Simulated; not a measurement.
# MoF2: a trial structure relaxed, part 2 of 3

Where does MoF2 go from the start given, Cu2Sb type (P4/nmm, No. 129)?

DFT PBE, scalar-relativistic, plane waves, PAW.

## (4) Relaxing cell and atoms

The input, input.yaml:

```yaml
crystal:
  lattice:
    - [3.7146364175, 0.0, 0.0]
    - [0.0, 3.7146364175, 0.0]
    - [0.0, 0.0, 6.1053027924]
  atoms:
    - { symbol: Mo, position: [0.0, 0.5, 0.7505986574], spin: 2.36 }
    - { symbol: Mo, position: [0.5, 0.0, 0.2494013426], spin: 2.36 }
    - { symbol: F, position: [0.0, 0.0, 0.0] }
    - { symbol: F, position: [0.5, 0.5, 0.0] }
    - { symbol: F, position: [0.0, 0.5, 0.414735557] }
    - { symbol: F, position: [0.5, 0.0, 0.585264443] }
basis:
  ecutwfc: 420
kpoints:
  mp_grid: { grid: [10, 10, 6] }
hamiltonian:
  xc: pbe
scf:
  occupations: { method: gaussian, width: 0.1 }
output:
  forces: true
  stress: true
  eigenvalues: true
  populations: true
magnetization:
  spin_polarized: true
relax:
  adjacent_minimum: "off"
  f_tol: 0.01
  max_steps: 80
  cell: { stress_tol: 0.05 }
```

The run is started by

```
> dft run input.yaml --threads 1 --pin off --max-ram 2560MiB --backend cpu --events-out ev --progress --plain --runs-dir out
```

The program printed:

```text
Warning: RAYON_NUM_THREADS=1 ignored (pool sized by the plan → 1); use --threads N
Engine: dft, aarch64-unknown-linux-gnu
Pseudopotentials: kind: paw
Pseudopotential: Mo, paw, valence charge 14, recommended cutoff 420 eV (normal), Mo.paw
Pseudopotential: F, paw, valence charge 7, recommended cutoff 420 eV (normal), F.paw
Functional definition: PBE
  parameter kappa = 0.804
  parameter beta = 0.06672455060314922
  exchange = pbe_x(kappa = kappa, mu = beta*pi^2/3)
  correlation = pbe_c(beta = beta)
Crystal: 6 atoms, lattice volume = 84.244 Å³
Basis set: ecut = 420 eV, 1669 PW (Γ), exchange–correlation on 50×50×90 points (8 copies of the dense FFT grid, shifted against one another)
Bands: 37, of which v1, the nominal top of the filled ones, is band 28 counted from 1 (27 counted from 0)
Symmetry: 16 space group operations
Space group: P4/nmm (ITA 129), of the structure as read, at distance tolerance 4.4e-5 Å
Magnetic group: BNS 129.411 (UNI 1071), of the structure as read, at distance tolerance 4.4e-5 Å
k-points: 84 of 600
Non-local potential: Mo, projectors of the file, l = 0: 3, l = 1: 2, l = 2: 2, l = 3: 1
Non-local potential: F, projectors of the file, l = 0: 2, l = 1: 2, l = 2: 1
PAW form: soft (Blöchl's): semilocal exchange-correlation on the pseudo side does not see the compensation charge
PAW one-centre angular grid: Mo, 590 points (default); XC on 64 Gauss nodes
PAW one-centre angular grid: F, 110 points (default); XC on 64 Gauss nodes
Initial density: superposition of atomic densities (chi_scale 0.1, normalization cell, long waves kept (reshape's long-wave potential 0.08 eV rms))
Starting moments: Σ|m| = 4.72 μB on 2 of 6 sites
Initial wavefunctions: pseudopotential atomic-orbital guess
Functional: x = pbe(κ = 0.804, μ = 0.2195149727645171), c = pbe(β = 0.06672455060314922)
SCF iter   1: F=—  HF=-13141.635167 eV  |F-HF|=—  |Δ(HF+E_count)|=         —  Δρ=7.60e-2 (↑7.60e-2 ↓6.67e-2)  dr2=1.47e1  dr2_m=3.36e-1  M=5.131 μB ∫|m|=5.140 μB  β_m=0.30  ethr=3.10e-3  ⟨swp⟩=5.6  Hψ=22197  notcnv=0
Mixer restart at iter 1: flushing history
preconditioner: auto → Kerker (q_TF=auto, 2.549 Å⁻¹)  [metal: Δε(μ)=0.004 eV  Ē_g=10.140 eV  σ=0.100 eV  W_gap=0.02  n_scr=20 (ndim 8)  ℏωp=25.6 eV  f_vac=0.000  D(μ)=10.33/eV (n_scr^D=140)]
spin=Collinear: Kerker preconditioning applied to the charge; magnetization (m = ρ↑ − ρ↓) channel mixes plain (no charge-response kernel on spin).
SCF iter   2: F=—  HF=-13139.092270 eV  |F-HF|=—  |Δ(HF+E_count)|=    2.54e0  Δρ=3.78e-2 (↑3.78e-2 ↓2.15e-2)  dr2=2.27e0  dr2_m=3.16e-1  M=5.744 μB ∫|m|=5.746 μB  β_m=0.38  ethr=3.10e-3  ⟨swp⟩=2.1  Hψ=12210  notcnv=0  defer=201
SCF iter   3: F=—  HF=-13138.973057 eV  |F-HF|=—  |Δ(HF+E_count)|=   1.19e-1  Δρ=2.44e-2 (↑2.44e-2 ↓1.11e-2)  dr2=3.55e-1  dr2_m=2.12e-1  M=6.451 μB ∫|m|=6.452 μB  β_m=0.69  ethr=3.10e-3  ⟨swp⟩=2.1  Hψ=9486  notcnv=0  defer=190
SCF iter   4: F=—  HF=-13139.829759 eV  |F-HF|=—  |Δ(HF+E_count)|=   8.57e-1  Δρ=1.18e-2 (↑9.66e-3 ↓1.18e-2)  dr2=7.71e-2  dr2_m=7.12e-2  M=7.821 μB ∫|m|=7.824 μB  β_m=0.85  ethr=6.34e-4  ⟨swp⟩=2.5  Hψ=12822  notcnv=0  defer=188
SCF iter   5: F=—  HF=-13140.068024 eV  |F-HF|=—  |Δ(HF+E_count)|=         —  Δρ=5.67e-3 (↑5.67e-3 ↓4.19e-3)  dr2=1.41e-2  dr2_m=1.19e-2  M=8.000 μB ∫|m|=8.009 μB  β_m=0.85  ethr=1.38e-4  ⟨swp⟩=2.0  Hψ=12637  notcnv=0  defer=188
Mixer restart at iter 5: flushing history
SCF iter   6: F=—  HF=-13140.073405 eV  |F-HF|=—  |Δ(HF+E_count)|=   5.38e-3  Δρ=2.26e-3 (↑2.07e-3 ↓2.26e-3)  dr2=7.99e-3  dr2_m=7.21e-4  M=8.000 μB ∫|m|=8.008 μB  β_m=0.83  ethr=2.52e-5  ⟨swp⟩=2.0  Hψ=10718  notcnv=0  defer=186
SCF iter   7: F=—  HF=-13140.072861 eV  |F-HF|=—  |Δ(HF+E_count)|=   5.44e-4  Δρ=1.44e-3 (↑1.44e-3 ↓9.48e-4)  dr2=2.42e-3  dr2_m=1.39e-4  M=8.000 μB ∫|m|=8.009 μB  β_m=0.78  ethr=1.43e-5  ⟨swp⟩=2.0  Hψ=9341  notcnv=0  defer=186
SCF iter   8: F=—  HF=-13140.072761 eV  |F-HF|=—  |Δ(HF+E_count)|=   9.94e-5  Δρ=4.80e-4 (↑4.80e-4 ↓2.31e-4)  dr2=3.05e-4  dr2_m=3.00e-5  M=8.000 μB ∫|m|=8.009 μB  β_m=0.89  ethr=4.33e-6  ⟨swp⟩=2.2  Hψ=8965  notcnv=0  defer=186
SCF iter   9: F=—  HF=-13140.072852 eV  |F-HF|=—  |Δ(HF+E_count)|=   9.07e-5  Δρ=2.09e-4 (↑1.83e-4 ↓2.09e-4)  dr2=9.40e-5  dr2_m=7.38e-7  M=8.000 μB ∫|m|=8.009 μB  β_m=0.74  ethr=5.45e-7  ⟨swp⟩=2.0  Hψ=8973  notcnv=0  defer=186
SCF iter  10: F=—  HF=-13140.072383 eV  |F-HF|=—  |Δ(HF+E_count)|=   4.69e-4  Δρ=4.41e-5 (↑4.41e-5 ↓3.88e-5)  dr2=2.25e-5  dr2_m=2.37e-7  M=8.000 μB ∫|m|=8.008 μB  β_m=0.87  ethr=1.68e-7  ⟨swp⟩=2.1  Hψ=9117  notcnv=0  defer=186
SCF iter  11: F=—  HF=-13140.072380 eV  |F-HF|=—  |Δ(HF+E_count)|=   2.24e-6  Δρ=1.80e-5 (↑1.64e-5 ↓1.80e-5)  dr2=3.88e-6  dr2_m=2.88e-8  M=8.000 μB ∫|m|=8.008 μB  β_m=0.93  ethr=4.02e-8  ⟨swp⟩=2.0  Hψ=8027  notcnv=0  defer=186
SCF iter  12: F=—  HF=-13140.072380 eV  |F-HF|=—  |Δ(HF+E_count)|=   7.31e-7  Δρ=9.79e-6 (↑9.79e-6 ↓5.65e-6)  dr2=2.70e-7  dr2_m=1.32e-8  M=8.000 μB ∫|m|=8.008 μB  β_m=0.97  ethr=6.92e-9  ⟨swp⟩=1.8  Hψ=7703  notcnv=0  defer=186
SCF iter  13: F=-13140.072380 eV  HF=-13140.072380 eV  |F-HF|=8.06e-9  |Δ(HF+E_count)|=   4.53e-8  Δρ=2.14e-6 (↑2.14e-6 ↓2.09e-6)  dr2=1.54e-8  dr2_m=5.24e-10  M=8.000 μB ∫|m|=8.008 μB  ethr=1.79e-10  ⟨swp⟩=5.0  Hψ=23657  notcnv=0
SCF 1 converged in 13 iterations: F = -13140.072380 eV  dr2 = 1.54e-8
relax step   1: F+E_penalty+E_count = -13140.07237972 eV  Δ(F+E_penalty+E_count) = +0.000e0 eV  max|allowed force component| = 9.767e-3 eV/Å  Δτ_max = 0.0000 Å  P = +0.144 GPa  Ω = 84.244 Å³  (13 SCF iters, dr2 threshold 1.00e-7 eV, accepted)
Crystal: 6 atoms, lattice volume = 84.436 Å³
Initial density: handed on by an earlier stage of this run
Starting moments: Σ|m| = 4.72 μB on 2 of 6 sites; this step starts from the density that it was given
Initial wavefunctions: those handed on with the density
iter 1 solved again at ethr=8.68e-8 eV; its pass at ethr=3.10e-3 eV (dr2=4.86e-5 eV) is discarded
SCF iter   1: F=—  HF=-13140.071687 eV  |F-HF|=—  |Δ(HF+E_count)|=         —  Δρ=1.93e-4 (↑1.66e-4 ↓1.93e-4)  dr2=5.19e-5  dr2_m=1.07e-5  M=8.000 μB ∫|m|=8.009 μB  β_m=0.65  ethr=8.68e-8  ⟨swp⟩=2.2  Hψ=25732  notcnv=0
preconditioner: auto → Kerker (q_TF=auto, 2.327 Å⁻¹)  [metal: Δε(μ)=0.004 eV  Ē_g=11.948 eV  σ=0.100 eV  W_gap=0.02  n_scr=16 (ndim 8)  ℏωp=25.6 eV  f_vac=0.022  D(μ)=6.37/eV (n_scr^D=66)]
spin=Collinear: Kerker preconditioning applied to the charge; magnetization (m = ρ↑ − ρ↓) channel mixes plain (no charge-response kernel on spin).
SCF iter   2: F=—  HF=-13140.071700 eV  |F-HF|=—  |Δ(HF+E_count)|=   1.26e-5  Δρ=8.68e-5 (↑8.68e-5 ↓6.90e-5)  dr2=1.12e-5  dr2_m=2.19e-6  M=8.000 μB ∫|m|=8.009 μB  β_m=0.64  ethr=8.68e-8  ⟨swp⟩=2.3  Hψ=8925  notcnv=0
SCF iter   3: F=—  HF=-13140.071701 eV  |F-HF|=—  |Δ(HF+E_count)|=   9.06e-7  Δρ=2.86e-5 (↑2.86e-5 ↓2.43e-5)  dr2=3.21e-6  dr2_m=1.66e-7  M=8.000 μB ∫|m|=8.009 μB  β_m=0.69  ethr=2.00e-8  ⟨swp⟩=2.4  Hψ=9646  notcnv=0
SCF iter   4: F=—  HF=-13140.071700 eV  |F-HF|=—  |Δ(HF+E_count)|=   7.55e-7  Δρ=1.52e-5 (↑1.52e-5 ↓1.42e-5)  dr2=1.01e-6  dr2_m=2.63e-8  M=8.000 μB ∫|m|=8.009 μB  β_m=0.82  ethr=5.74e-9  ⟨swp⟩=2.0  Hψ=8374  notcnv=0
SCF iter   5: F=—  HF=-13140.071700 eV  |F-HF|=—  |Δ(HF+E_count)|=   1.23e-8  Δρ=4.46e-6 (↑4.41e-6 ↓4.46e-6)  dr2=2.26e-7  dr2_m=3.15e-9  M=8.000 μB ∫|m|=8.009 μB  β_m=0.91  ethr=1.80e-9  ⟨swp⟩=2.7  Hψ=9889  notcnv=0
SCF iter   6: F=-13140.071700 eV  HF=-13140.071700 eV  |F-HF|=2.20e-8  |Δ(HF+E_count)|=   1.68e-8  Δρ=3.12e-6 (↑3.12e-6 ↓2.17e-6)  dr2=3.39e-8  dr2_m=7.87e-10  M=8.000 μB ∫|m|=8.009 μB  ethr=1.97e-10  ⟨swp⟩=2.0  Hψ=19891  notcnv=0
SCF 2 converged in 6 iterations: F = -13140.071700 eV  dr2 = 3.39e-8
relax step   2: F+E_penalty+E_count = -13140.07169990 eV  Δ(F+E_penalty+E_count) = +6.798e-4 eV  max|allowed force component| = 6.372e-3 eV/Å  Δτ_max = 0.0017 Å  P = -0.053 GPa  Ω = 84.436 Å³  energy of the carried Pulay correction = -7.177e-4 eV  (6 SCF iters, dr2 threshold 1.10e-7 eV, accepted)
Crystal: 6 atoms, lattice volume = 84.373 Å³
iter 1 solved again at ethr=2.91e-8 eV; its pass at ethr=3.10e-3 eV (dr2=1.63e-5 eV) is discarded
SCF iter   1: F=—  HF=-13140.071943 eV  |F-HF|=—  |Δ(HF+E_count)|=         —  Δρ=1.34e-4 (↑1.32e-4 ↓1.34e-4)  dr2=1.88e-5  dr2_m=5.03e-6  M=8.000 μB ∫|m|=8.008 μB  β_m=0.65  ethr=2.91e-8  ⟨swp⟩=2.0  Hψ=25677  notcnv=0
preconditioner: auto → Kerker (q_TF=auto, 2.327 Å⁻¹)  [metal: Δε(μ)=0.004 eV  Ē_g=11.949 eV  σ=0.100 eV  W_gap=0.02  n_scr=16 (ndim 8)  ℏωp=25.6 eV  f_vac=0.022  D(μ)=6.38/eV (n_scr^D=66)]
spin=Collinear: Kerker preconditioning applied to the charge; magnetization (m = ρ↑ − ρ↓) channel mixes plain (no charge-response kernel on spin).
SCF iter   2: F=—  HF=-13140.071946 eV  |F-HF|=—  |Δ(HF+E_count)|=   2.60e-6  Δρ=6.60e-5 (↑6.60e-5 ↓4.58e-5)  dr2=3.61e-6  dr2_m=1.11e-6  M=8.000 μB ∫|m|=8.009 μB  β_m=0.65  ethr=2.91e-8  ⟨swp⟩=2.0  Hψ=9356  notcnv=0
SCF iter   3: F=—  HF=-13140.071947 eV  |F-HF|=—  |Δ(HF+E_count)|=   7.30e-7  Δρ=2.65e-5 (↑2.65e-5 ↓1.23e-5)  dr2=8.50e-7  dr2_m=1.16e-7  M=8.000 μB ∫|m|=8.009 μB  β_m=0.70  ethr=6.45e-9  ⟨swp⟩=2.1  Hψ=9144  notcnv=0
SCF iter   4: F=—  HF=-13140.071947 eV  |F-HF|=—  |Δ(HF+E_count)|=   1.00e-7  Δρ=1.11e-5 (↑1.11e-5 ↓8.36e-6)  dr2=3.95e-7  dr2_m=1.68e-8  M=8.000 μB ∫|m|=8.009 μB  β_m=0.78  ethr=1.52e-9  ⟨swp⟩=2.0  Hψ=8999  notcnv=0
SCF iter   5: F=—  HF=-13140.071946 eV  |F-HF|=—  |Δ(HF+E_count)|=   5.54e-8  Δρ=3.85e-6 (↑3.85e-6 ↓3.56e-6)  dr2=8.78e-8  dr2_m=1.72e-9  M=8.000 μB ∫|m|=8.009 μB  β_m=0.89  ethr=7.05e-10  ⟨swp⟩=2.2  Hψ=9323  notcnv=0
SCF iter   6: F=—  HF=-13140.071946 eV  |F-HF|=—  |Δ(HF+E_count)|=   5.37e-9  Δρ=4.85e-6 (↑4.85e-6 ↓3.74e-6)  dr2=5.81e-8  dr2_m=9.85e-10  M=8.000 μB ∫|m|=8.009 μB  β_m=0.76  ethr=1.57e-10  ⟨swp⟩=2.0  Hψ=9533  notcnv=0
SCF iter   7: F=-13140.071946 eV  HF=-13140.071946 eV  |F-HF|=9.09e-10  |Δ(HF+E_count)|=   1.08e-8  Δρ=1.40e-6 (↑1.40e-6 ↓8.26e-7)  dr2=3.87e-9  dr2_m=3.30e-10  M=8.000 μB ∫|m|=8.009 μB  ethr=2.93e-11  ⟨swp⟩=2.0  Hψ=19887  notcnv=0
SCF 3 converged in 7 iterations: F = -13140.071946 eV  dr2 = 3.87e-9
relax step   3: F+E_penalty+E_count = -13140.07194643 eV  Δ(F+E_penalty+E_count) = -2.465e-4 eV  max|allowed force component| = 1.336e-3 eV/Å  Δτ_max = 0.0015 Å  P = -0.000 GPa  Ω = 84.373 Å³  energy of the carried Pulay correction = -4.867e-4 eV  (7 SCF iters, dr2 threshold 1.64e-8 eV, accepted)
Initial wavefunctions: pseudopotential atomic-orbital guess (no wavefunctions were taken with the density)
iter 1 solved again at ethr=2.45e-7 eV; its pass at ethr=3.10e-3 eV (dr2=1.37e-4 eV) is discarded
SCF iter   1: F=—  HF=-13140.072524 eV  |F-HF|=—  |Δ(HF+E_count)|=         —  Δρ=3.32e-5 (↑3.32e-5 ↓1.97e-5)  dr2=9.75e-8  dr2_m=4.86e-8  M=8.000 μB ∫|m|=8.009 μB  β_m=0.65  ethr=2.45e-7  ⟨swp⟩=3.0  Hψ=37291  notcnv=0
eigensolver tolerance schedule: the retry pair's looser diagonalisation over-reported the residual by 1405.53 of it (diagonalisation noise at 0.12 of the residual, at the tolerance the schedule requests for it); recorded, not acted on — ethr = c·dr2/N_el stays at c = 1.0e-1
preconditioner: auto → Kerker (q_TF=auto, 2.327 Å⁻¹)  [metal: Δε(μ)=0.004 eV  Ē_g=11.950 eV  σ=0.100 eV  W_gap=0.02  n_scr=16 (ndim 8)  ℏωp=25.6 eV  f_vac=0.022  D(μ)=6.37/eV (n_scr^D=66)]
spin=Collinear: Kerker preconditioning applied to the charge; magnetization (m = ρ↑ − ρ↓) channel mixes plain (no charge-response kernel on spin).
SCF iter   2: F=—  HF=-13140.072550 eV  |F-HF|=—  |Δ(HF+E_count)|=   2.59e-5  Δρ=1.19e-5 (↑1.19e-5 ↓7.19e-6)  dr2=3.11e-8  dr2_m=6.31e-9  M=8.000 μB ∫|m|=8.009 μB  β_m=0.55  ethr=1.74e-10  ⟨swp⟩=2.1  Hψ=10578  notcnv=0
SCF iter   3: F=—  HF=-13140.072553 eV  |F-HF|=—  |Δ(HF+E_count)|=   3.10e-6  Δρ=5.67e-6 (↑5.67e-6 ↓3.41e-6)  dr2=4.25e-9  dr2_m=1.44e-9  M=8.000 μB ∫|m|=8.009 μB  β_m=0.68  ethr=5.56e-11  ⟨swp⟩=2.0  Hψ=8786  notcnv=0
SCF iter   4: F=—  HF=-13140.072554 eV  |F-HF|=—  |Δ(HF+E_count)|=   1.24e-6  Δρ=4.32e-7 (↑4.32e-7 ↓2.56e-7)  dr2=7.25e-10  dr2_m=2.43e-11  M=8.000 μB ∫|m|=8.009 μB  β_m=0.84  ethr=7.58e-12  ⟨swp⟩=2.0  Hψ=9954  notcnv=0
SCF iter   5: F=—  HF=-13140.072554 eV  |F-HF|=—  |Δ(HF+E_count)|=  7.31e-10  Δρ=1.36e-7 (↑1.33e-7 ↓1.36e-7)  dr2=1.38e-10  dr2_m=3.08e-12  M=8.000 μB ∫|m|=8.009 μB  β_m=0.92  ethr=1.29e-12  ⟨swp⟩=2.5  Hψ=10131  notcnv=0
SCF iter   6: F=-13140.072554 eV  HF=-13140.072554 eV  |F-HF|=7.28e-12  |Δ(HF+E_count)|=  2.18e-11  Δρ=5.87e-8 (↑5.87e-8 ↓4.89e-8)  dr2=1.76e-11  dr2_m=2.38e-13  M=8.000 μB ∫|m|=8.009 μB  ethr=1.00e-12  ⟨swp⟩=2.5  Hψ=18811  notcnv=0
SCF 4 converged in 6 iterations: F = -13140.072554 eV  dr2 = 1.76e-11
relax step   4: F+E_penalty+E_count = -13140.07255391 eV  Δ(F+E_penalty+E_count) = -6.075e-4 eV  max|allowed force component| = 1.379e-3 eV/Å  Δτ_max = 0.0000 Å  P = +0.012 GPa  Ω = 84.373 Å³  stress off target by 1.83e-2 GPa  SCF on the basis re-selected at this cell (its energy is not comparable with the rows above)  (6 SCF iters)
basis re-selected at this cell: Δ(F+E_penalty+E_count) = -6.075e-4 eV, ΔP = +0.012 GPa vs the last step (what re-selecting the basis moved, of the pressure what is left beyond the Pulay correction that the steps carried, after the strain that the cell walked since its last selection, with what the two solves' SCF thresholds leave and, on support functions, any second-order correction that the steps lacked; it is no measure of the basis error at this ecutwfc). This SCF's stress stands 1.83e-2 GPa from its target on what of the cell is left free (relax.cell.stress_tol is 5.00e-2 GPa) and its largest allowed force component is 1.38e-3 eV/Å (relax.f_tol is 1.00e-2 eV/Å): within both
SCF converged after 6 iterations
Magnetization: 8.0000 μB (32.0000 up, 24.0000 down)
Absolute magnetization: 8.0096 μB (∫|ρ↑−ρ↓|, with the PAW one-centre terms)
Spin contamination: 0.0210 ħ² per cell (⟨S²⟩ above its minimum at these occupations)
Per-site moments (μB) at R_I (Å): [(2.147747615357414, 0.846084624510229), (2.147747615357418, 0.8460846245102298), (0.10534000773754598, 0.9912270110263274), (0.10534000773754584, 0.9912270110263274), (0.08069823994275739, 0.846084624510229), (0.08069823994275772, 0.8460846245102298)]
Free energy (F): -13140.072554 eV
Harris-Foulkes:  -13140.072554 eV  (|F-HF|=7.28e-12)
Internal energy: -13140.040699 eV  (E = F + TS)
E sigma→0 (E₀):  -13140.056626 eV
Entropy (-TS):   -0.031855 eV (-5.309 meV/atom)
Fermi energy:    10.080156 eV
--- Per-component energies (eV) ---
  E_band       = -465.131465
  E_kinetic    = 1702.840520
  E_local      = -4419.670747  (includes V_loc(G=0)·N_el)
  E_nonlocal   = 591.441309
  E_hartree    = 1537.147871
  E_xc         = -679.520482
  E_vxc        = -857.911688  (∫ρ·V_xc dr)
  E_paw        = -7208.123082  (= ΣΔE_a)
  E_vpaw       = -556.135096  (= ΣTr[D̂ρ^β])
  E_aug_tail   = 0.008463  (compensation charges beyond the density's cutoff)
  E_ewald      = -4664.164551
  E_smearing   = -0.031855  (= −TS)
  E_closure    = 0.000000  (closes the sum)
  Σ components = -13140.072554   (vs F -13140.072554, Δ=0.00e0)
--- Forces (eV/Å), atoms counted from 1 ---
  atom   1  Mo     0.00000000    -0.00000000     0.00137855
  atom   2  Mo    -0.00000000     0.00000000    -0.00137855
  atom   3  F      0.00000000     0.00000000    -0.00000000
  atom   4  F     -0.00000000     0.00000000     0.00000000
  atom   5  F      0.00000000    -0.00000000    -0.00072092
  atom   6  F     -0.00000000     0.00000000     0.00072092
  max |Σ_I F_I| component: 7.37e-18 eV/Å
--- Stress (GPa, compression-positive) ---
        0.009450       0.000000      -0.000000
        0.000000       0.009450       0.000000
       -0.000000       0.000000       0.018251
  P = ⅓ Tr σ = 0.0124 GPa (0.124 kbar)
--- Band table (eV; the first three rows and the last of 168) ---
  k-point 0 ↑: bands = ["-52.3143", "-52.3116", "-26.7302", "-26.6640", "-26.4534", "-26.4534", "-26.4423", "-26.4423", "-15.1817", "-14.6374", "-14.4040", "-14.3543", "2.0954", "2.4128", "2.4128", "2.8906", "3.0955", "3.3602", "3.3602", "3.7255", "4.5301", "4.5301", "4.6815", "4.6815", "7.7872", "8.5785", "8.8977", "8.9557", "9.1649", "9.4333", "9.5375", "9.5375", "10.3831", "10.3831", "11.1283", "14.9060", "16.1291"]
  k-point 1 ↑: bands = ["-52.3141", "-52.3118", "-26.7259", "-26.6686", "-26.4527", "-26.4527", "-26.4431", "-26.4431", "-15.1619", "-14.6585", "-14.4039", "-14.3538", "2.0958", "2.4205", "2.4205", "2.9241", "3.0885", "3.3220", "3.3220", "3.6647", "4.5622", "4.5622", "4.6931", "4.6931", "7.8559", "8.4927", "8.9148", "9.1056", "9.1463", "9.3627", "9.5786", "9.5786", "10.3147", "10.3147", "11.2823", "14.2191", "16.9221"]
  k-point 2 ↑: bands = ["-52.3136", "-52.3122", "-26.7141", "-26.6808", "-26.4507", "-26.4507", "-26.4451", "-26.4451", "-15.1162", "-14.7066", "-14.4039", "-14.3530", "2.0941", "2.4367", "2.4367", "3.0232", "3.0743", "3.2483", "3.2483", "3.5116", "4.6210", "4.6210", "4.7157", "4.7157", "8.0162", "8.4123", "8.9621", "9.0962", "9.1983", "9.3113", "9.6989", "9.6989", "10.1398", "10.1398", "11.7232", "13.2679", "18.1978"]
  k-point 83 ↓: bands = ["-50.0366", "-50.0366", "-24.4642", "-24.4642", "-23.8369", "-23.8369", "-23.8157", "-23.8157", "-14.5505", "-14.5505", "-14.3500", "-14.3500", "2.0386", "2.0386", "2.9251", "2.9251", "3.5475", "3.5475", "3.7431", "3.7431", "4.9102", "4.9102", "5.0466", "5.0466", "11.3836", "11.3836", "11.6582", "11.6582", "12.4389", "12.4389", "12.6775", "12.6775", "12.7780", "12.7780", "17.4168", "17.4168", "18.1456"]
--- Relaxed structure (3 steps of the walk, 3 accepted, 1 SCFs on fresh bases) ---
  F+E_penalty+E_count = -13140.07255391 eV   max|allowed force component| = 1.379e-3 eV/Å   (the final SCF, on the basis selected at the relaxed cell)
  cell:  # Å, volume = 84.3734 Å³
    - [3.716643326881083, -4.334900510656028e-35, -1.18317284526141e-33]
    - [-2.294947329170838e-35, 3.716643326881083, 2.0399531814851898e-34]
    - [-1.94463943820589e-33, 3.352826617596362e-34, 6.108068967993644]
  atoms:
    - { symbol: Mo, position: [-7.426011861979588e-36, 0.5, 0.7505825442802945] }
    - { symbol: Mo, position: [0.5, -5.345529420184391e-51, 0.2494174557197055] }
    - { symbol: F, position: [-1.289425696034637e-34, 7.24454326306137e-71, -5.919456191619226e-21] }
    - { symbol: F, position: [0.5, 0.5, -5.919456191619666e-21] }
    - { symbol: F, position: [-1.7957446866241487e-35, 0.5, 0.41477850343124983] }
    - { symbol: F, position: [0.5, 0.0, 0.5852214965687503] }
--- Löwdin populations: 6 sites ---
  site symbol       q [e]    m [muB]
     0     Mo     12.8527     3.7722
     1     Mo     12.8527     3.7722
     2      F      7.5335     0.0969
     3      F      7.5335     0.0969
     4      F      7.5040     0.0821
     5      F      7.5040     0.0821
  spilling = 0.003918 (of n_electrons = 56.000000)
```

Run time: 2.4 min. Hardware: 1 thread of Arm Neoverse V2, shared host; peak memory 0.61 GiB.

The steps of the relaxation:

```csv
step,E - E(step 1) (eV/cell),largest force component (eV/Å),pressure (GPa),volume (Å³)
1,0.0000,0.0098,0.14,84.24
2,0.0007,0.0064,-0.05,84.44
3,0.0004,0.0013,0.00,84.37
4,-0.0002,0.0014,0.01,84.37
```

Step 1 is the start. Step 4 repeats the geometry before it on a plane-wave basis chosen anew for that cell, so its energy need not be comparable with the rows above.

|  | before | after | change |
| --- | --- | --- | --- |
| a (Å) | 3.715 | 3.717 | +0.1 % |
| b (Å) | 3.715 | 3.717 | +0.1 % |
| c (Å) | 6.105 | 6.108 | 0.0 % |
| volume (Å³/atom) | 14.04 | 14.06 | +0.2 % |
| shortest distance (Å) | 2.051 | 2.051 | 0.0 % |
| space group (0.01 Å) | P4/nmm | P4/nmm | same |

The run keeps the 16 symmetry operations of the start, so it could not have lowered the symmetry.

By site:

| atom | moment in the atom's sphere (μB) | Löwdin electrons |
| --- | --- | --- |
| Mo1 | 2.15 | 12.85 |
| Mo2 | 2.15 | 12.85 |
| F3 | 0.11 | 7.53 |
| F4 | 0.11 | 7.53 |
| F5 | 0.08 | 7.50 |
| F6 | 0.08 | 7.50 |

The Löwdin counts miss 0.22 of the 56 electrons, which the atomic orbitals do not span, so they are no charges.

(Part 2 of 3 ends here.)
